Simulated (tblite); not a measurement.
# C4H10BFSi: the cost of one run

Computed with tblite 0.8.0 and PySCF 2.14.0, with density-fitted response routines of our own, on a single molecule in the gas phase. Atoms count from 0, in the outputs and in this text.

## 1. The starting structure

17 atoms, charge 0, multiplicity 1; geometry from: force field or distance geometry start.

Bonds of the start (Å): C0–C1 1.35, C1–C2 1.47, C1–B3 1.58, B3–Si4 1.95, Si4–C5 1.85, C5–F6 1.37, C0–H7 1.10, C0–H8 1.08, C2–H9 1.12, C2–H10 1.10, C2–H11 1.11, B3–H12 1.18, Si4–H13 1.47, Si4–H14 1.50, C5–H15 1.11, C5–H16 1.13.

## 2. Optimising the geometry with GFN2-xTB

The job: settings as JSON, then the geometry in Å.

```
{"job": {"kind": "relax", "xc": "GFN2-xTB", "basis": "xTB"}, "charge": 0, "multiplicity": 1}
C     -0.963400     0.912200     1.489600
C     -1.273300     0.094000     0.457800
C     -2.672900    -0.071000     0.033300
B     -0.095700    -0.682600    -0.246100
Si     1.242100     0.467900    -1.065100
C      2.871800     0.422700    -0.194900
F      2.762500     0.867400     1.099900
H      0.109100     0.968800     1.745100
H     -1.714900     1.475700     2.019600
H     -3.101600     0.873300    -0.383300
H     -3.312700    -0.480900     0.828700
H     -2.697600    -0.797300    -0.807700
H     -0.217200    -1.819900    -0.530900
H      1.424800    -0.015600    -2.442100
H      0.753400     1.885200    -1.049200
H      3.320900    -0.587900    -0.238100
H      3.557500     1.149600    -0.726500
```

Run with:

```bash
OMP_NUM_THREADS=1 python probes_run.py task.json out
```

The driver reads the jobs from task.json and runs them one after another.

Q: Estimate the wall time and peak memory of this first job on 1 thread of Arm Neoverse N1, shared host.

About 1.6 s, with a peak of 0.18 GiB.
